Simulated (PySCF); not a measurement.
# PBE/STO-3G run of SnS (SMILES [S][Sn])

What is the vertical ionisation energy of SnS at PBE/STO-3G? 

The results are computed with PySCF 2.14.0.

11 further runs of the same task are left out: 5 that didn't finish, 6 set aside as unsound or not needed.

### Step 1. The molecule

SnS: 2 atoms, total charge 0, spin state singlet. SMILES: `[S][Sn]`. Geometry: the measured bond length.

Bond lengths: S1–Sn2 2.209 Å.

### Step 2. The energy at PBE/STO-3G

input.py reads:

```python
# SnS
from pyscf import gto, dft

mol = gto.M(
    atom=[
    ('S', (0.000000, 0.000000, 0.000000)),
    ('Sn', (0.000000, 0.000000, 2.209026)),
],
    basis='sto-3g',
    verbose=3,
    spin=0,
    max_memory=1860,
)

calc0 = dft.RKS(mol, xc='pbe')
calc0.grids.level = 5
calc0.conv_tol = 1e-10
calc0.kernel()
if not calc0.converged:
    calc0 = calc0.newton().run(calc0.mo_coeff, calc0.mo_occ)

energy = calc0.e_tot
print('Final energy', energy)
```

The run is started by

```sh
$ OMP_NUM_THREADS=1 python input.py
```

What it wrote:

```text
converged SCF energy = -6358.31445435751
Final energy -6358.3144543575145
```

It took 7.8 s on 1 thread of Arm Neoverse V1, shared host; peak memory 0.24 GiB.

### Step 3. The doublet cation

run.py reads:

```python
from pyscf import gto, dft

mol = gto.M(
    atom='S 0.000000 0.000000 0.000000; Sn 0.000000 0.000000 2.209026',
    charge=1,
    verbose=3,
    basis='sto-3g',
    max_memory=1860,
    spin=1,
)

mf = dft.UKS(mol, xc='pbe')
mf.conv_tol = 1e-10
mf.grids.level = 5
mf.kernel()
if not mf.converged:
    mf = mf.newton().run(mf.mo_coeff, mf.mo_occ)

etot = mf.e_tot
print(f'total energy: {etot:.8f} hartree')
```

The run is started by

```sh
$ OMP_NUM_THREADS=1 python run.py
```

What it wrote:

```text
WARN: HOMO -0.504035483200237 >= LUMO -0.504035483200215

WARN: HOMO -0.337494499289704 >= LUMO -0.337376639728118

converged SCF energy = -6358.08213481382  <S^2> = 0.7572571  2S+1 = 2.007244
total energy: -6358.08213481 hartree
```

It took 16 s on 1 thread of Arm Neoverse V1, shared host; peak memory 0.23 GiB.

### Step 4. Summary of results

Level: PBE/STO-3G.

| quantity | value |
| --- | --- |
| singlet SnS: total energy | -6358.31445 Eh |
| singlet SnS: dipole moment | 0.56 D |
| singlet SnS: HOMO energy | -2.47 eV |
| singlet SnS: LUMO energy | 0.91 eV |
| singlet SnS: HOMO–LUMO gap | 3.38 eV |
| doublet cation: total energy | -6358.08213 Eh |
| doublet cation: HOMO energy (highest over α and β) | -10.37 eV |
| doublet cation: LUMO energy (lowest over α and β) | -10.06 eV |
| doublet cation: ⟨S²⟩ | 0.757 |
| vertical ionisation energy (to the doublet cation) | 6.322 eV |

What this shows: The vertical ionisation energy comes to 6.32 eV (146 kcal/mol). −ε(HOMO) before ionisation, 2.47 eV, is 3.85 eV below this ionisation energy. In a minimal basis such a difference can be off by several eV, whatever the method. Relativity is left out (singlet SnS) although the molecule holds a heavy atom. Relativity is left out (doublet cation) although the molecule holds a heavy atom.
